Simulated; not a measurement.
# IrF: what a guessed cell relaxes into

Where does this trial cell of IrF go when cell and atoms are let free?

Program: an electronic-structure code. Level of theory: DFT PBE, scalar-relativistic, plane waves, PAW. These are calculated values, not measurements.

## Step 1: The starting structure

The structure is tetragonal, space group P4_2/mmc (No. 131). The conventional cell has a = 3.165 Å, b = 3.165 Å, c = 4.476 Å, α = 90.00°, β = 90.00°, γ = 90.00°. Around Ir (site symmetry mmm) lie 4 F at 1.94 Å. Around F (site symmetry -4m2) lie 4 Ir at 1.94 Å.

Coordinates:

```cif
data_structure
_symmetry_space_group_name_H-M 'P4_2/mmc'
_symmetry_Int_Tables_number 131
_cell_length_a 3.1647
_cell_length_b 3.1647
_cell_length_c 4.4756
_cell_angle_alpha 90.000
_cell_angle_beta 90.000
_cell_angle_gamma 90.000
_cell_volume 44.83
loop_
_atom_site_label
_atom_site_type_symbol
_atom_site_symmetry_multiplicity
_atom_site_Wyckoff_symbol
_atom_site_fract_x
_atom_site_fract_y
_atom_site_fract_z
_atom_site_occupancy
Ir1 Ir 2 c 0.00000 0.50000 0.00000 1
F1 F 2 f 0.50000 0.50000 0.25000 1
```

A structure generator made this guess: ordered vacancies on the anion sites of fluorite (P4_2/mmc, No. 131). Its size is a rough estimate.

## Step 2: The guess as it stands, on a coarse mesh

The input, input.yaml:

```yaml
crystal:
  lattice:
    - [3.16474075, 0.0, 0.0]
    - [0.0, 3.16474075, 0.0]
    - [0.0, 0.0, 4.47561929]
  atoms:
    - { symbol: Ir, position: [0.0, 0.5, 0.0], spin: -1.0 }
    - { symbol: Ir, position: [0.5, 0.0, 0.5], spin: 1.0 }
    - { symbol: F, position: [0.5, 0.5, 0.25] }
    - { symbol: F, position: [0.5, 0.5, 0.75] }
basis:
  ecutwfc: 420
kpoints:
  mp_grid: { grid: [6, 6, 4] }
hamiltonian:
  xc: pbe
scf:
  occupations: { method: gaussian, width: 0.1 }
  lower_state_search: "off"
output:
  forces: true
  stress: true
  eigenvalues: true
  populations: true
magnetization:
  spin_polarized: true
```

The run is started by

```sh
$ dft run input.yaml --threads 1 --pin off --max-ram 2560MiB --backend cpu --events-out ev --progress --plain --runs-dir out
```

Log (excerpt; [...] marks lines left out):

```text
Warning: RAYON_NUM_THREADS=1 ignored (pool sized by the plan → 1); use --threads N
[...]
Pseudopotentials: kind: paw
Pseudopotential: Ir, paw, valence charge 17, recommended cutoff 420 eV (normal), Ir.paw
Pseudopotential: F, paw, valence charge 7, recommended cutoff 420 eV (normal), F.paw
Functional definition: PBE
[...]
Crystal: 4 atoms, lattice volume = 44.826 Å³
Basis set: ecut = 420 eV, 855 PW (Γ), exchange–correlation on 48×48×60 points (8 copies of the dense FFT grid, shifted against one another)
Bands: 30, of which v1, the nominal top of the filled ones, is band 24 counted from 1 (23 counted from 0)
Symmetry: 8 space group operations
Space group: Pmmm (ITA 47), of the structure as read, at distance tolerance 3.6e-5 Å
Magnetic group: BNS 131.439 (UNI 1099), of the structure as read, at distance tolerance 3.6e-5 Å
k-points: 48 of 144
[...]
WARN: the starting moments were not kept: the SCF closed with an absolute magnetisation of 8.0e-6 μB, where they sum to 2 μB in size (2 sites). That is at most 0.1 of that sum. Measured as dr2_m measures the in/out step, that magnetisation stands 1.3e-11 eV from none, at or under the [...]
Free energy (F): -25474.688710 eV
[...]
E sigma→0 (E₀):  -25474.686181 eV
Entropy (-TS):   -0.005059 eV (-1.265 meV/atom)
Fermi energy:    19.940665 eV
[...]
--- Forces (eV/Å), atoms counted from 1 ---
  atom   1  Ir     0.00000000     0.00000000     0.00000000
  atom   2  Ir     0.00000000     0.00000000     0.00000000
  atom   3  F      0.00000000     0.00000000    -0.00000643
  atom   4  F      0.00000000     0.00000000     0.00000643
[...]
--- Stress (GPa, compression-positive) ---
       75.110089       0.000000       0.000000
        0.000000      75.110129       0.000000
        0.000000       0.000000      87.549977
  P = ⅓ Tr σ = 79.2567 GPa (792.567 kbar)
--- Band table (eV; the first three rows and the last of 96) ---
[...]
--- Löwdin populations: 4 sites ---
  site symbol       q [e]    m [muB]
     0     Ir     16.6043    -0.0000
     1     Ir     16.6043     0.0000
     2      F      7.2634     0.0000
     3      F      7.2634     0.0000
  spilling = 0.005513 (of n_electrons = 48.000000)
```

Wall time 22 s (1 thread of Arm Neoverse N1, shared host); peak memory 0.37 GiB.

By site:

| atom | Löwdin electrons |
| --- | --- |
| Ir1 | 16.60 |
| Ir2 | 16.60 |
| F3 | 7.26 |
| F4 | 7.26 |

The Löwdin counts miss 0.26 of the 48 electrons, which the atomic orbitals do not span, so they are no charges.

Read-out: pressure 79.3 GPa, largest force 0.00 eV/Å, gap on this mesh none (metal). A cheap, loose relaxation comes first.

## Step 3: Coarse relaxation

input.yaml, as its differences from that of step 2:

```diff
@@ -26 +26,6 @@
   spin_polarized: true
+relax:
+  adjacent_minimum: "off"
+  f_tol: 0.04
+  max_steps: 70
+  cell: { stress_tol: 0.4 }
```

The run is started by

```sh
$ dft run input.yaml --threads 1 --pin off --max-ram 2560MiB --backend cpu --events-out ev --progress --plain --runs-dir out
```

Log:

```text
Warning: RAYON_NUM_THREADS=1 ignored (pool sized by the plan → 1); use --threads N
Engine: dft, aarch64-unknown-linux-gnu
Pseudopotentials: kind: paw
Pseudopotential: Ir, paw, valence charge 17, recommended cutoff 420 eV (normal), Ir.paw
Pseudopotential: F, paw, valence charge 7, recommended cutoff 420 eV (normal), F.paw
Functional definition: PBE
  parameter kappa = 0.804
  parameter beta = 0.06672455060314922
  exchange = pbe_x(kappa = kappa, mu = beta*pi^2/3)
  correlation = pbe_c(beta = beta)
Crystal: 4 atoms, lattice volume = 44.826 Å³
Basis set: ecut = 420 eV, 855 PW (Γ), exchange–correlation on 48×48×60 points (8 copies of the dense FFT grid, shifted against one another)
Bands: 30, of which v1, the nominal top of the filled ones, is band 24 counted from 1 (23 counted from 0)
Symmetry: 8 space group operations
Space group: Pmmm (ITA 47), of the structure as read, at distance tolerance 3.6e-5 Å
Magnetic group: BNS 131.439 (UNI 1099), of the structure as read, at distance tolerance 3.6e-5 Å
k-points: 48 of 144
Non-local potential: Ir, projectors of the file, l = 0: 3, l = 1: 2, l = 2: 2, l = 3: 1
Non-local potential: F, projectors of the file, l = 0: 2, l = 1: 2, l = 2: 1
PAW form: soft (Blöchl's): semilocal exchange-correlation on the pseudo side does not see the compensation charge
PAW one-centre angular grid: Ir, 590 points (default); XC on 64 Gauss nodes
PAW one-centre angular grid: F, 110 points (default); XC on 64 Gauss nodes
Initial density: superposition of atomic densities (chi_scale 0.1, normalization cell, long waves kept (reshape's long-wave potential 0.01 eV rms))
Starting moments: Σ|m| = 2 μB on 2 of 4 sites
Starting magnetic order: altermagnet, d-wave, planar spin-momentum locking; spin-degenerate planes through Γ normal to [1 -1 0], [1 1 0] of the run's lattice
Initial wavefunctions: pseudopotential atomic-orbital guess
Functional: x = pbe(κ = 0.804, μ = 0.2195149727645171), c = pbe(β = 0.06672455060314922)
SCF iter   1: F=—  HF=-25487.798537 eV  |F-HF|=—  |Δ(HF+E_count)|=         —  Δρ=1.72e-1 (↑1.72e-1 ↓1.72e-1)  dr2=5.09e1  dr2_m=8.05e-1  M=-0.000 μB ∫|m|=0.247 μB  β_m=0.30  ethr=3.10e-3  ⟨swp⟩=5.0  Hψ=10561  notcnv=0  defer=6
preconditioner: auto → Kerker (q_TF=auto, 2.760 Å⁻¹)  [metal: Δε(μ)=0.083 eV  Ē_g=12.527 eV  σ=0.100 eV  W_gap=0.42  n_scr=14 (ndim 8)  ℏωp=31.4 eV  f_vac=0.000  D(μ)=0.45/eV (n_scr^D=0)]
spin=Collinear: Kerker preconditioning applied to the charge; magnetization (m = ρ↑ − ρ↓) channel mixes plain (no charge-response kernel on spin).
SCF iter   2: F=—  HF=-25478.370900 eV  |F-HF|=—  |Δ(HF+E_count)|=    9.43e0  Δρ=8.15e-2 (↑8.15e-2 ↓8.15e-2)  dr2=1.25e1  dr2_m=3.93e-1  M=0.000 μB ∫|m|=0.225 μB  β_m=0.30  ethr=3.10e-3  ⟨swp⟩=3.0  Hψ=6010  notcnv=0  defer=144
SCF iter   3: F=—  HF=-25475.501519 eV  |F-HF|=—  |Δ(HF+E_count)|=    2.87e0  Δρ=4.26e-2 (↑4.26e-2 ↓4.26e-2)  dr2=2.46e0  dr2_m=1.18e-1  M=-0.000 μB ∫|m|=0.504 μB  β_m=0.30  ethr=3.10e-3  ⟨swp⟩=3.0  Hψ=6021  notcnv=0  defer=136
SCF iter   4: F=—  HF=-25474.775551 eV  |F-HF|=—  |Δ(HF+E_count)|=   7.26e-1  Δρ=2.44e-2 (↑2.44e-2 ↓2.44e-2)  dr2=4.48e-1  dr2_m=9.93e-2  M=-0.000 μB ∫|m|=0.299 μB  β_m=0.30  ethr=3.10e-3  ⟨swp⟩=2.7  Hψ=5530  notcnv=0  defer=122
SCF iter   5: F=—  HF=-25474.683616 eV  |F-HF|=—  |Δ(HF+E_count)|=   9.19e-2  Δρ=1.56e-2 (↑1.56e-2 ↓1.56e-2)  dr2=1.14e-1  dr2_m=5.93e-2  M=-0.000 μB ∫|m|=0.244 μB  β_m=0.30  ethr=9.34e-4  ⟨swp⟩=2.2  Hψ=5284  notcnv=0  defer=114
SCF iter   6: F=—  HF=-25474.671404 eV  |F-HF|=—  |Δ(HF+E_count)|=   1.22e-2  Δρ=9.84e-3 (↑9.83e-3 ↓9.84e-3)  dr2=1.01e-2  dr2_m=3.44e-2  M=-0.000 μB ∫|m|=0.208 μB  β_m=0.30  ethr=2.38e-4  ⟨swp⟩=2.1  Hψ=4284  notcnv=0  defer=114
SCF iter   7: F=—  HF=-25474.678686 eV  |F-HF|=—  |Δ(HF+E_count)|=   7.28e-3  Δρ=7.47e-3 (↑7.47e-3 ↓7.47e-3)  dr2=4.10e-3  dr2_m=2.07e-2  M=-0.000 μB ∫|m|=0.177 μB  β_m=0.30  ethr=2.11e-5  ⟨swp⟩=2.2  Hψ=3792  notcnv=0  defer=112
SCF iter   8: F=—  HF=-25474.682118 eV  |F-HF|=—  |Δ(HF+E_count)|=   3.43e-3  Δρ=5.62e-3 (↑5.62e-3 ↓5.62e-3)  dr2=1.85e-4  dr2_m=1.29e-2  M=-0.000 μB ∫|m|=0.149 μB  β_m=0.30  ethr=8.55e-6  ⟨swp⟩=2.9  Hψ=5347  notcnv=0  defer=112
Mixer restart at iter 8: flushing history
spin-set hold released at iteration 8 (site moments contracting): the magnetisation degrees of freedom join the quasi-Newton model from the next iteration; the mixer history was flushed
SCF iter   9: F=—  HF=-25474.684234 eV  |F-HF|=—  |Δ(HF+E_count)|=   2.12e-3  Δρ=4.43e-3 (↑4.43e-3 ↓4.43e-3)  dr2=1.01e-4  dr2_m=8.02e-3  M=-0.000 μB ∫|m|=0.127 μB  β_m=0.60  ethr=3.85e-7  ⟨swp⟩=2.1  Hψ=3690  notcnv=0  defer=112
SCF iter  10: F=—  HF=-25474.688386 eV  |F-HF|=—  |Δ(HF+E_count)|=   4.15e-3  Δρ=9.08e-4 (↑9.08e-4 ↓9.07e-4)  dr2=9.10e-6  dr2_m=3.36e-4  M=0.000 μB ∫|m|=0.043 μB  β_m=0.82  ethr=2.11e-7  ⟨swp⟩=3.0  Hψ=5508  notcnv=0  defer=112
SCF iter  11: F=—  HF=-25474.688796 eV  |F-HF|=—  |Δ(HF+E_count)|=   4.09e-4  Δρ=2.98e-4 (↑2.96e-4 ↓2.98e-4)  dr2=1.91e-5  dr2_m=2.83e-5  M=-0.000 μB ∫|m|=0.012 μB  β_m=0.90  ethr=1.90e-8  ⟨swp⟩=3.2  Hψ=6266  notcnv=0  defer=112
SCF iter  12: F=—  HF=-25474.688712 eV  |F-HF|=—  |Δ(HF+E_count)|=   8.40e-5  Δρ=1.18e-4 (↑1.18e-4 ↓1.17e-4)  dr2=1.03e-5  dr2_m=9.95e-7  M=0.000 μB ∫|m|=0.002 μB  β_m=0.76  ethr=1.90e-8  ⟨swp⟩=2.1  Hψ=5150  notcnv=0  defer=112
SCF iter  13: F=—  HF=-25474.688710 eV  |F-HF|=—  |Δ(HF+E_count)|=   1.70e-6  Δρ=2.08e-5 (↑2.08e-5 ↓2.07e-5)  dr2=2.83e-8  dr2_m=1.65e-7  M=0.000 μB ∫|m|=0.000 μB  β_m=0.88  ethr=1.90e-8  ⟨swp⟩=2.0  Hψ=4203  notcnv=0  defer=112
iter 14 did not close the SCF: its close was put off for a magnetic moment that had not settled (scf_convergence_deferred on its scf_iter line)
SCF iter  14: F=-25474.688710 eV  HF=-25474.688710 eV  |F-HF|=4.76e-8  |Δ(HF+E_count)|=   2.35e-7  Δρ=4.86e-6 (↑4.83e-6 ↓4.86e-6)  dr2=5.47e-8  dr2_m=1.64e-9  M=0.000 μB ∫|m|=0.000 μB  β_m=0.77  ethr=5.90e-11  ⟨swp⟩=9.5  Hψ=12645  notcnv=0
iter 15 did not close the SCF: its close was put off for a magnetic moment that had not settled (scf_convergence_deferred on its scf_iter line)
SCF iter  15: F=-25474.688710 eV  HF=-25474.688710 eV  |F-HF|=1.92e-9  |Δ(HF+E_count)|=   3.37e-9  Δρ=1.62e-6 (↑1.57e-6 ↓1.62e-6)  dr2=2.99e-9  dr2_m=5.46e-10  M=0.000 μB ∫|m|=0.000 μB  β_m=0.82  ethr=5.90e-11  ⟨swp⟩=2.0  Hψ=7903  notcnv=0
SCF iter  16: F=-25474.688710 eV  HF=-25474.688710 eV  |F-HF|=2.55e-11  |Δ(HF+E_count)|=  4.87e-10  Δρ=4.05e-7 (↑3.78e-7 ↓4.05e-7)  dr2=8.26e-11  dr2_m=4.37e-11  M=0.000 μB ∫|m|=0.000 μB  ethr=6.23e-12  ⟨swp⟩=1.0  Hψ=6967  notcnv=0
WARN: the starting moments were not kept: the SCF closed with an absolute magnetisation of 8.0e-6 μB, where they sum to 2 μB in size (2 sites). That is at most 0.1 of that sum. Measured as dr2_m measures the in/out step, that magnetisation stands 1.3e-11 eV from none, at or under the dr2_threshold of 1.0e-7 eV: it is no larger than a step whose dr2_m would equal this threshold. The system may hold no moment; this SCF shows only that its start led to no more than that. To try another start: raise the starting moments (crystal.atoms[].spin, magnetization.per_species, magnetization.initial_magnetization, or on a non-collinear deck that types none of these the spinor_matrix: blocks that start its atoms; where the total moment is fixed, keep their sum and leave initial_magnetization as it is; typed ones take the place of any that the run laid by itself, positive ones on a crystal's lanthanoids without a Hubbard term where scf.initial_density.shell_occupations: [] is typed) or, if the notice of its spin-set hold's release reads "site moments contracting" or "site moments show no strong build", lengthen the hold (scf.mixing.spin_hold: { on: { confirm: 4 } }). Each may lead to a state that holds a moment. A second SCF, from the converged charge density, with the starting moments and any scf.initial_density.shell_occupations laid on it anew, would have followed, and was not run: the deck does not ask for one (magnetization.retry_lost_moments is false, the default). To let it run, set magnetization.retry_lost_moments: true and run the deck again, where that key's refused combinations let it; where memory then withholds it, that run's warning says so.
SCF 1 converged in 16 iterations: F = -25474.688710 eV  dr2 = 8.26e-11
relax step   1: F+E_penalty+E_count = -25474.68871031 eV  Δ(F+E_penalty+E_count) = +0.000e0 eV  max|allowed force component| = 6.430e-6 eV/Å  Δτ_max = 0.0000 Å  P = +79.257 GPa  Ω = 44.826 Å³  (16 SCF iters, dr2 threshold 1.00e-7 eV, accepted)
[... from here on, the SCF cycles and remarks between the steps are left out, and one step in 2 is shown ...]
relax step   2: F+E_penalty+E_count = -25476.75617241 eV  Δ(F+E_penalty+E_count) = -2.067e0 eV  max|allowed force component| = 3.196e-6 eV/Å  Δτ_max = 0.0000 Å  P = +32.230 GPa  Ω = 51.048 Å³  energy of the carried Pulay correction = -1.868e-2 eV  (12 SCF iters, dr2 threshold 4.00e-7 eV, accepted)
relax step   4: F+E_penalty+E_count = -25477.50671508 eV  Δ(F+E_penalty+E_count) = -1.194e-1 eV  max|allowed force component| = 1.102e-5 eV/Å  Δτ_max = 0.0000 Å  P = +0.351 GPa  Ω = 58.201 Å³  energy of the carried Pulay correction = -3.733e-2 eV  (26 SCF iters, dr2 threshold 4.00e-7 eV, accepted)
relax step   6: F+E_penalty+E_count = -25477.51863132 eV  Δ(F+E_penalty+E_count) = -4.176e-3 eV  max|allowed force component| = 1.971e-6 eV/Å  Δτ_max = 0.0000 Å  P = +0.216 GPa  Ω = 57.521 Å³  energy of the carried Pulay correction = -3.562e-2 eV  (13 SCF iters, accepted)
relax step   8: F+E_penalty+E_count = -25477.97116174 eV  Δ(F+E_penalty+E_count) = -1.475e-1 eV  max|allowed force component| = 4.420e-6 eV/Å  Δτ_max = 0.0000 Å  P = +3.556 GPa  Ω = 58.623 Å³  energy of the carried Pulay correction = -3.404e-3 eV  (17 SCF iters, accepted)
relax step  10: F+E_penalty+E_count = -25478.22126388 eV  Δ(F+E_penalty+E_count) = -1.271e-1 eV  max|allowed force component| = 8.523e-6 eV/Å  Δτ_max = 0.0000 Å  P = -0.115 GPa  Ω = 58.468 Å³  energy of the carried Pulay correction = -2.537e-3 eV  (17 SCF iters, accepted)
relax step  12: F+E_penalty+E_count = -25478.53892170 eV  Δ(F+E_penalty+E_count) = -1.841e-1 eV  max|allowed force component| = 1.768e-5 eV/Å  Δτ_max = 0.0000 Å  P = +0.238 GPa  Ω = 55.673 Å³  energy of the carried Pulay correction = +5.615e-3 eV  (21 SCF iters, accepted)
relax step  14: F+E_penalty+E_count = -25478.94921634 eV  Δ(F+E_penalty+E_count) = -1.669e-1 eV  max|allowed force component| = 3.395e-5 eV/Å  Δτ_max = 0.0000 Å  P = +1.427 GPa  Ω = 51.368 Å³  energy of the carried Pulay correction = +1.283e-2 eV  (22 SCF iters, accepted)
relax step  16: F+E_penalty+E_count = -25478.96232774 eV  Δ(F+E_penalty+E_count) = -3.012e-3 eV  max|allowed force component| = 2.937e-5 eV/Å  Δτ_max = 0.0000 Å  P = +0.184 GPa  Ω = 51.005 Å³  energy of the carried Pulay correction = +1.327e-2 eV  (15 SCF iters, accepted)
relax step  18: F+E_penalty+E_count = -25478.98135630 eV  Δ(F+E_penalty+E_count) = -1.290e-2 eV  max|allowed force component| = 1.321e-1 eV/Å  Δτ_max = 0.0286 Å  P = +0.278 GPa  Ω = 51.077 Å³  energy of the carried Pulay correction = +1.320e-2 eV  (21 SCF iters, accepted)
relax step  20: F+E_penalty+E_count = -25478.98441074 eV  Δ(F+E_penalty+E_count) = -3.054e-3 eV  max|allowed force component| = 1.183e-1 eV/Å  Δτ_max = 0.0188 Å  P = -1.842 GPa  Ω = 51.532 Å³  energy of the carried Pulay correction = +1.274e-2 eV  (22 SCF iters, accepted)
relax step  22: F+E_penalty+E_count = -25478.99078933 eV  Δ(F+E_penalty+E_count) = -2.715e-3 eV  max|allowed force component| = 3.774e-3 eV/Å  Δτ_max = 0.0147 Å  P = +0.000 GPa  Ω = 51.371 Å³  energy of the carried Pulay correction = +1.290e-2 eV  (19 SCF iters, accepted)
relax step  24: F+E_penalty+E_count = -25479.65911958 eV  Δ(F+E_penalty+E_count) = -6.683e-1 eV  max|allowed force component| = 2.444e-2 eV/Å  Δτ_max = 0.0000 Å  P = +13.396 GPa  Ω = 51.357 Å³  stress off target by 3.61e1 GPa  SCF on the basis re-selected at this cell (its energy is not comparable with the rows above)  (10 SCF iters)
relax step  26: F+E_penalty+E_count = -25480.26852544 eV  Δ(F+E_penalty+E_count) = -2.824e-1 eV  max|allowed force component| = 1.610e-1 eV/Å  Δτ_max = 0.0303 Å  P = +7.541 GPa  Ω = 52.794 Å³  energy of the carried Pulay correction = -3.140e-3 eV  (38 SCF iters, accepted)
relax step  28: F+E_penalty+E_count = -25480.63974522 eV  Δ(F+E_penalty+E_count) = -1.466e-1 eV  max|allowed force component| = 4.054e-1 eV/Å  Δτ_max = 0.0036 Å  P = +1.442 GPa  Ω = 54.745 Å³  energy of the carried Pulay correction = -7.565e-3 eV  (26 SCF iters, accepted)
relax step  30: F+E_penalty+E_count = -25480.82156166 eV  Δ(F+E_penalty+E_count) = -6.638e-2 eV  max|allowed force component| = 3.441e-1 eV/Å  Δτ_max = 0.0510 Å  P = +1.060 GPa  Ω = 56.855 Å³  energy of the carried Pulay correction = -1.223e-2 eV  (17 SCF iters, accepted)
relax step  32: F+E_penalty+E_count = -25480.83264642 eV  Δ(F+E_penalty+E_count) = -2.024e-3 eV  max|allowed force component| = 4.561e-3 eV/Å  Δτ_max = 0.0043 Å  P = +0.052 GPa  Ω = 56.601 Å³  energy of the carried Pulay correction = -1.133e-2 eV  (14 SCF iters, accepted)
relax step  34: F+E_penalty+E_count = -25481.12714865 eV  Δ(F+E_penalty+E_count) = -9.072e-2 eV  max|allowed force component| = 1.481e-2 eV/Å  Δτ_max = 0.0216 Å  P = +3.585 GPa  Ω = 57.851 Å³  energy of the carried Pulay correction = -3.565e-3 eV  (15 SCF iters, accepted)
relax step  36: F+E_penalty+E_count = -25481.22732207 eV  Δ(F+E_penalty+E_count) = -3.729e-2 eV  max|allowed force component| = 4.373e-3 eV/Å  Δτ_max = 0.0209 Å  P = +1.466 GPa  Ω = 60.787 Å³  energy of the carried Pulay correction = -1.584e-2 eV  (16 SCF iters, accepted)
relax step  38: F+E_penalty+E_count = -25481.23769878 eV  Δ(F+E_penalty+E_count) = +2.070e-3 eV  max|allowed force component| = 9.744e-4 eV/Å  Δτ_max = 0.0078 Å  P = -0.080 GPa  Ω = 62.965 Å³  energy of the carried Pulay correction = -2.896e-2 eV  (15 SCF iters, accepted)
relax step  40: F+E_penalty+E_count = -25481.32051326 eV  Δ(F+E_penalty+E_count) = -1.726e-2 eV  max|allowed force component| = 2.630e-3 eV/Å  Δτ_max = 0.0163 Å  P = +0.881 GPa  Ω = 64.181 Å³  energy of the carried Pulay correction = -3.139e-3 eV  (15 SCF iters, accepted)
relax step  42: F+E_penalty+E_count = -25481.32555612 eV  Δ(F+E_penalty+E_count) = +1.730e-3 eV  max|allowed force component| = 1.380e-1 eV/Å  Δτ_max = 0.0213 Å  P = +0.168 GPa  Ω = 67.520 Å³  energy of the carried Pulay correction = -1.575e-2 eV  (20 SCF iters, accepted)
relax step  44: F+E_penalty+E_count = -25481.32755086 eV  Δ(F+E_penalty+E_count) = -5.637e-4 eV  max|allowed force component| = 6.249e-4 eV/Å  Δτ_max = 0.0004 Å  P = +0.017 GPa  Ω = 67.455 Å³  energy of the carried Pulay correction = -1.532e-2 eV  (13 SCF iters, accepted)
relax step  46: F+E_penalty+E_count = -25481.35380904 eV  Δ(F+E_penalty+E_count) = -2.367e-3 eV  max|allowed force component| = 2.454e-2 eV/Å  Δτ_max = 0.0153 Å  P = +0.272 GPa  Ω = 68.838 Å³  energy of the carried Pulay correction = -3.419e-3 eV  (21 SCF iters, accepted)
relax step  48: F+E_penalty+E_count = -25481.36172745 eV  Δ(F+E_penalty+E_count) = -1.011e-2 eV  max|allowed force component| = 2.541e-2 eV/Å  Δτ_max = 0.0000 Å  P = +0.188 GPa  Ω = 70.326 Å³  stress off target by 5.20e-1 GPa  SCF on the basis re-selected at this cell (its energy is not comparable with the rows above)  (10 SCF iters)
[... 23 lines left out ...]
Step cancelled. What follows is not a result of the run: it is the report of the last solve that finished, which converged after 10 SCF iterations.
Magnetization: 0.2652 μB (24.1326 up, 23.8674 down)
Absolute magnetization: 0.2734 μB (∫|ρ↑−ρ↓|, with the PAW one-centre terms)
Spin contamination: 0.0150 ħ² per cell (⟨S²⟩ above its minimum at these occupations)
Per-site moments (μB) at R_I (Å): [(0.23007298770384993, 1.073895619507273), (-0.0011491404108775944, 0.8359931994005501), (-4.2758094102630933e-5, 0.835993199400551), (-4.275809410266225e-5, 0.8359931994005501)]
Free energy (F): -25481.361727 eV
Harris-Foulkes:  -25481.361727 eV  (|F-HF|=4.33e-10)
Internal energy: -25481.340695 eV  (E = F + TS)
E sigma→0 (E₀):  -25481.351211 eV
Entropy (-TS):   -0.021032 eV (-5.258 meV/atom)
Fermi energy:    9.407720 eV
--- Per-component energies (eV) ---
  E_band       = -723.417049
  E_kinetic    = 1653.466074
  E_local      = -6771.991894  (includes V_loc(G=0)·N_el)
  E_nonlocal   = 296.029855
  E_hartree    = 2745.578808
  E_xc         = -689.093624
  E_vxc        = -795.943848  (∫ρ·V_xc dr)
  E_paw        = -18847.997708  (= ΣΔE_a)
  E_vpaw       = -596.140031  (= ΣTr[D̂ρ^β])
  E_aug_tail   = 0.004305  (compensation charges beyond the density's cutoff)
  E_ewald      = -3867.336511
  E_smearing   = -0.021032  (= −TS)
  E_closure    = -0.000000  (closes the sum)
  Σ components = -25481.361727   (vs F -25481.361727, Δ=0.00e0)
--- Forces (eV/Å), atoms counted from 1 ---
  atom   1  Ir     0.00000000     0.00000000     0.00000000
  atom   2  Ir     0.00000000     0.00000000     0.00000000
  atom   3  F      0.00000000     0.00000000    -0.02540979
  atom   4  F      0.00000000     0.00000000     0.02540979
  max |Σ_I F_I| component: 5.05e-29 eV/Å
--- Stress (GPa, compression-positive) ---
       -0.023774       0.000000       0.000000
        0.000000       0.067256       0.000000
        0.000000       0.000000       0.520277
  P = ⅓ Tr σ = 0.1879 GPa (1.879 kbar)
--- Band table (eV; the first three rows and the last of 96) ---
[... 4 lines left out ...]
End of that report.
Error: SIGTERM received: cancelled by the caller after 16 completed SCF iterations
```

Run time: 22 min. Hardware: 1 thread of Arm Neoverse N1, shared host.


[end of part 1 of 2]
